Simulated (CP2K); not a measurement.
# Si3H5OF (SMILES F[SiH]1O[SiH2][SiH2]1) at MNDO

Aim: the vertical electron affinity of Si3H5OF at MNDO, from 2 runs. 

The calculation is run with CP2K 2026.2.

5 further runs of the same task are left out: 2 that didn't finish, 3 set aside as unsound or not needed.

### Step 1. The system as given

The species is Si3H5OF (10 atoms), meant as a singlet with charge 0. SMILES: `F[SiH]1O[SiH2][SiH2]1`. Geometry: relaxed at GFN2-xTB.

Bond lengths: F1–Si2 1.614 Å, Si2–O3 1.654 Å, O3–Si4 1.664 Å, Si2–Si5 2.328 Å, Si4–Si5 2.354 Å, Si2–H6 1.450 Å, Si4–H7 1.462 Å, Si4–H8 1.462 Å, Si5–H9 1.470 Å, Si5–H10 1.471 Å. Some angles: F1–Si2–O3 105.8°, F1–Si2–Si5 114.0°, O3–Si2–Si5 86.5°, Si2–O3–Si4 114.8°, O3–Si4–Si5 85.4°, Si2–Si5–Si4 73.3°, F1–Si2–H6 103.2°, O3–Si2–H6 106.5°, Si5–Si2–H6 135.5°, O3–Si4–H7 105.4°.

### Step 2. The energy at MNDO

File molecule.xyz:

```xyz
10

F     -0.784960    -0.386690     2.444420
Si    -1.013440     0.283230     0.993570
O     -0.974550    -0.964950    -0.090490
Si     0.342290    -0.964510    -1.107770
Si     0.942920     1.035080    -0.019580
H     -2.389280     0.736690     1.050260
H     -0.211310    -0.954420    -2.460560
H      1.063760    -2.210750    -0.856030
H      2.167020     1.114440     0.790450
H      0.857540     2.311870    -0.744260
```

File job.inp:

```
&FORCE_EVAL
   METHOD Quickstep
   &DFT
      &QS
         METHOD MNDO
         EPS_DEFAULT 1.0E-10
         &SE
            &COULOMB
               CUTOFF [angstrom] 50
               RC_RANGE [angstrom] 0
            &END COULOMB
            &EXCHANGE
               CUTOFF [angstrom] 50
               RC_RANGE [angstrom] 0
            &END EXCHANGE
         &END SE
      &END QS
      &POISSON
         PERIODIC NONE
         POISSON_SOLVER ANALYTIC
      &END POISSON
      &SCF
         SCF_GUESS ATOMIC
         EPS_SCF 1.0E-06
         MAX_SCF 30
         &OT
            MINIMIZER DIIS
            PRECONDITIONER FULL_SINGLE_INVERSE
         &END OT
         &OUTER_SCF
            EPS_SCF 1.0E-06
            MAX_SCF 5
         &END OUTER_SCF
      &END SCF
      &PRINT
         &MOMENTS
            PERIODIC F
            REFERENCE COM
            MAX_MOMENT 1
         &END MOMENTS
         &MO_CUBES
            NLUMO 1
            NHOMO -1
            WRITE_CUBE F
         &END MO_CUBES
         &HIRSHFELD OFF
         &END HIRSHFELD
      &END PRINT
   &END DFT
   &SUBSYS
      &CELL
         ABC 16.6 16.5 16.9
         PERIODIC NONE
      &END CELL
      &TOPOLOGY
         COORD_FILE_NAME molecule.xyz
         COORD_FILE_FORMAT XYZ
         &CENTER_COORDINATES
         &END CENTER_COORDINATES
      &END TOPOLOGY
   &END SUBSYS
&END FORCE_EVAL
&GLOBAL
   PROJECT_NAME job
   RUN_TYPE ENERGY
   PRINT_LEVEL MEDIUM
&END GLOBAL
```

Launch:

```
$ OMP_NUM_THREADS=1 cp2k.psmp job.inp > job.out
```

The program printed:

```text
CP2K| version string:                                       CP2K version 2026.2
[...]
 GLOBAL| Method name                                                        CP2K
[...]
 GLOBAL| Run type                                                         ENERGY
[...]
                             - Atoms:                                         10
[...]
                             - Spherical basis functions:                     25
[...]
 Number of electrons:                                                         30
[...]
     1 OT DIIS     0.80E-01    0.0     0.35855187       -36.7755724397 -3.68E+01
[...]
    28 OT DIIS     0.80E-01    0.0     0.00000091       -41.7867504003 -1.27E-10
  *** SCF run converged in    28 steps ***
  Core-core repulsion energy [eV]:                           1969.98272691238662
  Core Hamiltonian energy [eV]:                             -1861.32478479862584
  Two-electron integral energy [eV]:                        -2491.46649474664218
  Electronic energy [eV]:                                   -3107.05803217194671
  Total energy [eV]:                                        -1137.07530525956031
  Atomic reference energy [eV]:                              1131.40128990263702
  Heat of formation [kcal/mol]:                              -130.84591290416020
[...]
 SE_DIPOLE| Moment [Debye]         -1.26038297      -1.88746196       1.87281576
 SE_DIPOLE| Derivative [a.u.]       0.00000000       0.00000000       0.00000000
 *** WARNING in qs_scf_post_se.F:140 :: Printing of MO cube files not ***
 *** implemented for Semi-Empirical method.                           ***
 ENERGY| Total FORCE_EVAL ( QS ) energy [hartree]            -41.786750400259194
[...]
```

It took 1.2 s on 1 thread of Intel Xeon 6975P-C (Granite Rapids), shared host; peak memory 0.19 GiB.

### Step 3. The doublet anion

molecule.xyz is that of step 2.

File gas.inp:

```
&GLOBAL
   PROJECT_NAME gas
   RUN_TYPE ENERGY
   PRINT_LEVEL MEDIUM
&END

&FORCE_EVAL
   METHOD Quickstep
   &DFT
      CHARGE -1
      MULTIPLICITY 2
      UNRESTRICTED_KOHN_SHAM T
      &QS
         METHOD MNDO
         EPS_DEFAULT 1.0E-10
         &SE
            &COULOMB
               CUTOFF [angstrom] 50
               RC_RANGE [angstrom] 0
            &END
            &EXCHANGE
               CUTOFF [angstrom] 50
               RC_RANGE [angstrom] 0
            &END
         &END
      &END
      &POISSON
         PERIODIC NONE
         POISSON_SOLVER ANALYTIC
      &END
      &SCF
         SCF_GUESS ATOMIC
         EPS_SCF 1.0E-06
         MAX_SCF 40
         &OT
            MINIMIZER CG
            PRECONDITIONER FULL_ALL
         &END
         &OUTER_SCF
            EPS_SCF 1.0E-06
            MAX_SCF 5
         &END
      &END
      &PRINT
         &MOMENTS
            PERIODIC F
            REFERENCE COM
            MAX_MOMENT 1
         &END
         &MO_CUBES
            NLUMO 5
            NHOMO -1
            WRITE_CUBE F
         &END
         &HIRSHFELD OFF
         &END
      &END
   &END
   &SUBSYS
      &CELL
         ABC 16.6 16.5 16.9
         PERIODIC NONE
      &END
      &TOPOLOGY
         COORD_FILE_NAME molecule.xyz
         COORD_FILE_FORMAT XYZ
         &CENTER_COORDINATES
         &END
      &END
   &END
&END
```

Launch:

```
$ OMP_NUM_THREADS=1 cp2k.psmp -i gas.inp > gas.out 2>&1
```

The program printed:

```text
CP2K| version string:                                       CP2K version 2026.2
[...]
 GLOBAL| Method name                                                        CP2K
[...]
 GLOBAL| Run type                                                         ENERGY
[...]
                             - Atoms:                                         10
[...]
                             - Spherical basis functions:                     25
[...]
 Number of electrons:                                                         16
[...]
     1 OT CG       0.15E+00    0.0     0.16614246       -36.8203603898 -3.68E+01
[...]
    13 OT CG       0.11E+01    0.0     0.00000065       -41.8191032405 -1.15E-09
  *** SCF run converged in    13 steps ***
  Core-core repulsion energy [eV]:                           1969.98272691238662
  Core Hamiltonian energy [eV]:                             -1883.43467140072539
  Two-electron integral energy [eV]:                        -2449.00745265057458
  Electronic energy [eV]:                                   -3107.93839772601268
  Total energy [eV]:                                        -1137.95567081362628
  Atomic reference energy [eV]:                              1131.40128990263702
  Heat of formation [kcal/mol]:                              -151.14762648175196
[...]
 SE_DIPOLE| Moment [Debye]          0.08047333       0.86417395       1.00141064
 SE_DIPOLE| Derivative [a.u.]       0.00000000       0.00000000       0.00000000
 *** WARNING in qs_scf_post_se.F:140 :: Printing of MO cube files not ***
 *** implemented for Semi-Empirical method.                           ***
 ENERGY| Total FORCE_EVAL ( QS ) energy [hartree]            -41.819103240478810
[...]
```

It took 1.8 s on 1 thread of Intel Xeon 6975P-C (Granite Rapids), shared host; peak memory 0.19 GiB.

### Step 4. What came out

At MNDO:

| quantity | value |
| --- | --- |
| singlet Si3H5OF: total energy | -41.78675 Eh |
| singlet Si3H5OF: dipole moment | 2.94 D |
| singlet Si3H5OF: heat of formation | -130.8 kcal/mol |
| doublet anion: total energy | -41.81910 Eh |
| doublet anion: heat of formation | -151.1 kcal/mol |
| vertical electron affinity (to the doublet anion) | 0.880 eV |

In words: At fixed nuclei the extra electron is bound by 0.88 eV (20.3 kcal/mol). A minimal valence basis can't be trusted even for the sign of an electron affinity.
